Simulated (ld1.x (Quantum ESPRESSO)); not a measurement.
# Nickel: generating and testing an ultrasoft potential

Aim: build the potential from the settings below, then test how well it stands in for the atom: other configurations, scattering, ghost states and the plane-wave cutoff that it needs.

Method: ld1.x (Quantum ESPRESSO) 7.5, LDA (PW92), scalar-relativistic.

## (1) The design

Typed settings, in words:

```
element                 : nickel (Ni, Z = 28)
type                    : ultrasoft
frozen core             : [Ne]
valence charge          : 18
reference configuration : 3s2 3p6 3d8 4s2 4p0
partial waves           : 3s (bound): rcut 1.00, rcutus 1.05 bohr; 4s (bound): rcut 1.00, rcutus 1.05 bohr; 3p (bound): rcut 1.10, rcutus 1.35 bohr; 4p (bound, empty): rcut 1.10, rcutus 1.35 bohr; 3d (bound): rcut 0.70, rcutus 0.85 bohr; 3d channel at 0.9 Ry: rcut 0.70, rcutus 0.85 bohr
local potential         : all-electron potential smoothed inside 0.65 bohr (lloc = -1)
core correction         : not asked for
augmentation charge     : PSQ, inside the norm-conserving radii
```

The outer shells as boxes (Hund's rule for the drawing; the calculation is spin-unpolarised):

```
[Ne] core
3s [↑↓]
3p [↑↓][↑↓][↑↓]
3d [↑↓][↑↓][↑↓][↑ ][↑ ]
4s [↑↓]
4p [  ][  ][  ]
```

The nodes and maxima of the atom's own shells, from an earlier all-electron run, set the scale for the radii.

All-electron outer shells of the reference configuration (LDA (PW92), scalar-relativistic, ld1.x):

| shell | level (eV) | outermost node (bohr) | outermost maximum (bohr) |
| --- | --- | --- | --- |
| 2s | -979.83 | 0.07 | 0.21 |
| 2p | -844.15 | – | 0.16 |
| 3s | -110.50 | 0.30 | 0.64 |
| 3p | -71.26 | 0.27 | 0.65 |
| 3d | -9.14 | – | 0.63 |
| 4s | -5.86 | 0.92 | 2.21 |
| 4p | -1.34 | 1.00 | 3.14 |

## (2) The generation run

Input file Ni.in:

```
 &input
   title='Ni', zed=28., rel=1, dft='PW', iswitch=3,
   config='[Ar] 3d8 4s2 4p0',
   nld=3, rlderiv=1.50, eminld=-10.0, emaxld=5.0, deld=0.04
 /
 &inputp
   pseudotype=3, tm=.true., lloc=-1, rcloc=0.65,
   nlcc=.false.,
   which_augfun='PSQ', rmatch_augfun_nc=.true.,
   file_pseudopw='Ni.UPF', file_wfcaegen='ae.wfc', file_wfcncgen='nc.wfc', file_beta='beta', file_chi='chi', file_wfcusgen='us.wfc'
 /
6
3S  1  0   2.00   0.00  1.00  1.05  0.0
4S  2  0   2.00   0.00  1.00  1.05  0.0
3P  2  1   6.00   0.00  1.10  1.35  0.0
4P  3  1   0.00   0.00  1.10  1.35  0.0
3D  3  2   8.00   0.00  0.70  0.85  0.0
3D  3  2   0.00   0.90  0.70  0.85  0.0
 &test
   configts(1)='3s2 3p6 3d8 4s2 4p0'
 /
```

Launch:

```
$ ld1.x < Ni.in > Ni.out
```

What the program wrote to Ni.out (without the banner and most projector matrices):

```text
     Program LD1 v.7.5
     --------------------------- All-electron run ----------------------------

     Ni
     scalar relativistic calculation

     atomic number is 28.00
     dft =PW   lsd =0 sic =0 latt =0  beta=0.20 tr2=1.0E-14
     Exchange-correlation= PW
                           (   1   4   0   0   0   0   0)
     mesh =1195 r(mesh) =  98.77016 a.u. xmin = -7.00 dx = 0.01250
     1 Ry =  13.60569312 eV, c = 137.03599908

     n l     nl                  e(Ry)          e(Ha)          e(eV)
     1 0     1S 1( 2.00)      -602.3299      -301.1649     -8195.1153
     2 0     2S 1( 2.00)       -72.0161       -36.0081      -979.8293
     2 1     2P 1( 6.00)       -62.0442       -31.0221      -844.1544
     3 0     3S 1( 2.00)        -8.1217        -4.0608      -110.5009
     3 1     3P 1( 6.00)        -5.2375        -2.6187       -71.2598
     3 2     3D 1( 8.00)        -0.6718        -0.3359        -9.1403
     4 0     4S 1( 2.00)        -0.4307        -0.2153        -5.8596
     4 1     4P 1( 0.00)        -0.0983        -0.0492        -1.3374

     final scf error:  6.5E-15 reached in  34 iterations

     Etot =   -3036.119779 Ry,   -1518.059890 Ha,  -41308.514003 eV

     Ekin =    3076.951429 Ry,    1538.475714 Ha,   41864.056897 eV
     Encl =   -7292.255387 Ry,   -3646.127694 Ha,  -99216.188971 eV
     Eh   =    1300.594402 Ry,     650.297201 Ha,   17695.488315 eV
     Exc  =    -121.410223 Ry,     -60.705112 Ha,   -1651.870243 eV

     normalization and overlap integrals

     s(1S/1S) =  1.000000  <r> =   0.0542  <r2> =    0.0039  r(max) =   0.0353
     s(2S/2S) =  1.000000  <r> =   0.2454  <r2> =    0.0711  r(max) =   0.2055
     s(2P/2P) =  1.000000  <r> =   0.2155  <r2> =    0.0570  r(max) =   0.1641
     s(3S/3S) =  1.000000  <r> =   0.7415  <r2> =    0.6357  r(max) =   0.6410
     s(3P/3P) =  1.000000  <r> =   0.7794  <r2> =    0.7184  r(max) =   0.6491
     s(3D/3D) =  1.000000  <r> =   1.0110  <r2> =    1.3883  r(max) =   0.6252
     s(4S/4S) =  1.000000  <r> =   2.7829  <r2> =    9.0566  r(max) =   2.2096
     s(4P/4P) =  1.000000  <r> =   4.2187  <r2> =   21.6092  r(max) =   3.1355

     ------------------------ End of All-electron run ------------------------

     --------------------- Generating US pseudopotential ---------------------

      Generating local potential from pseudized AE potential:
      Matching radius rcloc =   0.6500

      Local pseudo, rcloc= 0.649 Estimated cut-off energy=    58.12 Ry
      Wfc-us  3S rcutus= 1.044  Estimated cut-off energy=    47.67 Ry
      Wfc-us  4S rcutus= 1.044  Estimated cut-off energy=    89.77 Ry
      Wfc-us  3P rcutus= 1.340  Estimated cut-off energy=    47.17 Ry
      Wfc-us  4P rcutus= 1.340  Estimated cut-off energy=    88.75 Ry
      Wfc-us  3D rcutus= 0.855  Estimated cut-off energy=   154.76 Ry
      Wfc-us  3D rcutus= 0.855  Estimated cut-off energy=   160.42 Ry

     Q pseudized with Bessel functions
     Expected ecutrho=     922.6179 due to l1=  2   l2=  2

     ------------------- End of pseudopotential generation -------------------

     [... the all-electron block is printed once more ...]


     Computing logarithmic derivative in   1.50918
     Computing logarithmic derivative in   1.50918
     Computing the partial wave expansion
     R is outside the sphere for l=    0 j= 0.00
     R is outside the sphere for l=    0 j= 0.00
     R is outside the sphere for l=    1 j= 0.00
     R is outside the sphere for l=    1 j= 0.00
     R is outside the sphere for l=    2 j= 0.00
     R is outside the sphere for l=    2 j= 0.00

     ---------------------- Testing the pseudopotential ----------------------

     Ni
     scalar relativistic calculation

     atomic number is 28.00   valence charge is 18.00
     dft =PW   lsd =0 sic =0 latt =0  beta=0.20 tr2=1.0E-14
     mesh =1195 r(mesh) =  98.77016 xmin = -7.00 dx = 0.01250

     n l     nl             e AE (Ry)        e PS (Ry)    De AE-PS (Ry)
     1 0     3S   1( 2.00)       -8.12167       -8.12168        0.00001
     2 1     3P   1( 6.00)       -5.23750       -5.23751        0.00002
     3 2     3D   1( 8.00)       -0.67180       -0.67181        0.00001
     2 0     4S   1( 2.00)       -0.43067       -0.43066       -0.00000
     3 1     4P   1( 0.00)       -0.09830       -0.09830       -0.00000

     eps = 8.3E-15  iter = 10

     Etot =   -3036.119779 Ry,   -1518.059890 Ha,  -41308.514003 eV
     Etotps =  -346.118510 Ry,    -173.059255 Ha,   -4709.182226 eV

     Ekin =     140.006097 Ry,      70.003049 Ha,    1904.879992 eV
     Encl =    -889.350145 Ry,    -444.675073 Ha,  -12100.225158 eV
     Ehrt =     302.746130 Ry,     151.373065 Ha,    4119.070936 eV
     Ecxc =     -33.266793 Ry,     -16.633396 Ha,    -452.617775 eV
     Epseu=     133.746202 Ry,      66.873101 Ha,    1819.709779 eV

     ---------------------- End of pseudopotential test ----------------------
```

It took 0.85 s on 1 thread of Neoverse-V2, shared host. (Generation and the later configuration tests together.)

Partial waves on a coarse radial grid (AE all-electron, PS pseudo):

```tsv
r (bohr)	3s AE	3s PS	3d AE	3d PS
0.068	0.0305	0.3091	0.0385	0.0053
0.135	-0.6177	0.5986	0.1774	0.0393
0.202	-0.6264	0.8597	0.3675	0.1208
0.270	-0.2263	1.0840	0.5593	0.2548
0.338	0.2782	1.2588	0.7202	0.4261
0.405	0.7117	1.3782	0.8385	0.6052
0.473	1.0264	1.4450	0.9182	0.7678
0.540	1.2098	1.4604	0.9623	0.8860
0.608	1.2887	1.4311	0.9793	0.9533
0.675	1.2882	1.3664	0.9756	0.9722
0.742	1.2353	1.2759	0.9574	0.9588
0.810	1.1488	1.1676	0.9290	0.9292
0.878	1.0451	1.0520	0.8941	0.8941
0.945	0.9366	0.9382	0.8559	0.8559
1.013	0.8274	0.8275	0.8153	0.8153
1.080	0.7251	0.7251	0.7746	0.7746
1.148	0.6291	0.6291	0.7336	0.7336
1.215	0.5434	0.5434	0.6941	0.6941
1.283	0.4658	0.4658	0.6552	0.6552
1.350	0.3985	0.3985	0.6185	0.6185
1.418	0.3388	0.3388	0.5828	0.5828
1.485	0.2878	0.2878	0.5494	0.5494
1.553	0.2433	0.2433	0.5173	0.5173
1.620	0.2056	0.2056	0.4874	0.4874
1.688	0.1731	0.1731	0.4588	0.4588
1.755	0.1458	0.1458	0.4322	0.4322
```

## (3) Transferability test

Input file Ni.test.in:

```
 &input
   title='Ni', zed=28., rel=1, dft='PW', iswitch=2,
   config='[Ar] 3d8 4s2 4p0'
 /
 &test
   file_pseudo='Ni.UPF', nconf=10,
   configts(1)='3s2 3p6 3d8 4s2 4p0',
   configts(2)='3s2 3p6 3d8 4s1 4p0',
   configts(3)='3s2 3p6 3d8 4s0 4p0',
   configts(4)='3s2 3p6 3d7 4s0 4p0',
   configts(5)='3s2 3p6 3d9 4s0 4p0',
   configts(6)='3s2 3p5 3d8 4s2 4p0',
   configts(7)='3s2 3p6 3d8.5 4s1.5 4p0',
   configts(8)='3s2 3p6 3d9 4s1 4p0',
   configts(9)='3s2 3p6 3d8 4s2 4p0', lsdts(9)=1,
   configts(10)='3s2 3p6 3d8 4s1 4p0', lsdts(10)=1
 /
```

Launch:

```
$ ld1.x < Ni.test.in > Ni.test.out
```

Ni.test.out, the pseudopotential blocks:

```text
     ---------------------- Testing the pseudopotential ----------------------

     Ni
     scalar relativistic calculation

     atomic number is 28.00   valence charge is 18.00
     dft =PW   lsd =0 sic =0 latt =0  beta=0.20 tr2=1.0E-14
     mesh =1195 r(mesh) =  98.77016 xmin = -7.00 dx = 0.01250

     n l     nl             e AE (Ry)        e PS (Ry)    De AE-PS (Ry)
     1 0     3S   1( 2.00)       -8.12167       -8.12168        0.00001
     2 1     3P   1( 6.00)       -5.23750       -5.23751        0.00002
     3 2     3D   1( 8.00)       -0.67180       -0.67181        0.00001
     2 0     4S   1( 2.00)       -0.43067       -0.43066       -0.00000
     3 1     4P   1( 0.00)       -0.09830       -0.09830       -0.00000

     eps = 6.7E-15  iter = 10

     Etot =   -3036.119779 Ry,   -1518.059890 Ha,  -41308.514003 eV
     Etotps =  -346.118510 Ry,    -173.059255 Ha,   -4709.182226 eV

     Ekin =     140.006097 Ry,      70.003049 Ha,    1904.879993 eV
     Encl =    -889.350145 Ry,    -444.675073 Ha,  -12100.225157 eV
     Ehrt =     302.746130 Ry,     151.373065 Ha,    4119.070936 eV
     Ecxc =     -33.266793 Ry,     -16.633396 Ha,    -452.617775 eV
     Epseu=     133.746202 Ry,      66.873101 Ha,    1819.709778 eV

     ---------------------- End of pseudopotential test ----------------------
```

9 tests gave no usable energy difference (3s2 3p6 3d8 4s1 4p0; 3s2 3p6 3d8 4s0 4p0; 3s2 3p6 3d7 4s0 4p0; 3s2 3p6 3d9 4s0 4p0; others); the test run stopped with "negative rho".

## (4) Logarithmic derivatives

Taken from the files of the generation run. The phase is arctan(r·u′/u) with u = r·R, unwrapped, with energies in Ry. A pole is an energy at which the radial function vanishes at the test radius. The pseudo phase is shifted by a multiple of π to meet the all-electron one at the reference energy. Levels narrower than the energy grid can be missing from the poles. Left out: s, p, where the overlap operator is not positive , so their phases aren't trusted. The last column is the largest difference on the grid between −1 and +1 Ry.

```tsv
channel	radius (bohr)	reference (Ry)	poles AE	poles PS	window around the reference with phases within 0.05 rad (Ry)	largest difference near zero (rad)
d	1.51	-0.67	0.35	0.35	the whole range	0.000
```

Phases (rad) along the scan:

```tsv
E (Ry)	d AE	d PS
-10.00	1.362	1.362
-9.52	1.357	1.357
-9.04	1.351	1.351
-8.56	1.345	1.345
-8.08	1.338	1.338
-7.60	1.330	1.330
-7.12	1.322	1.322
-6.64	1.312	1.312
-6.16	1.301	1.301
-5.68	1.289	1.289
-5.20	1.274	1.274
-4.72	1.256	1.256
-4.24	1.235	1.235
-3.76	1.207	1.207
-3.28	1.170	1.170
-2.80	1.117	1.117
-2.32	1.033	1.033
-1.84	0.873	0.872
-1.36	0.474	0.473
-0.88	-0.528	-0.528
-0.40	-1.237	-1.237
0.08	-1.492	-1.492
0.56	-1.616	-1.616
1.04	-1.693	-1.693
1.52	-1.752	-1.752
2.00	-1.802	-1.802
2.48	-1.851	-1.851
2.96	-1.903	-1.903
3.44	-1.961	-1.961
3.92	-2.031	-2.032
4.40	-2.121	-2.122
4.88	-2.243	-2.245
```

## (5) Cutoff and ghost test in a Bessel basis

This step uses the generator's waves and projectors in a separate script. Basis: spherical Bessel functions vanishing at 20 bohr, q² up to the cutoff; potential fixed at the reference.

No cutoffs are read. The overlap operator is not positive in s, p (lowest eigenvalue -0.861), so the test is not defined there. The ghost test is not conclusive.

## (6) Outcome

| quantity | value |
| --- | --- |
| cutoffs | not determined |
| bound ghosts | not determined |
| configuration tests | no usable energy difference |
| largest phase difference near zero energy, channels read | 0.000 rad |
| lowest eigenvalue of the overlap (Bessel basis) | -0.861 (p) |
| density cutoff estimated by the generator | 923 Ry |

In words: The overlap operator is not positive definite in s, p, so a plane-wave run would break down once the basis is large enough. The test run broke off, so later configurations gave nothing; no test gave an energy difference. No cutoffs are read. Ghosts could not be judged. Near zero energy the phases of the channels with partial waves that could be evaluated agree within 0.001 rad. All of this concerns the isolated atom, not yet a solid.
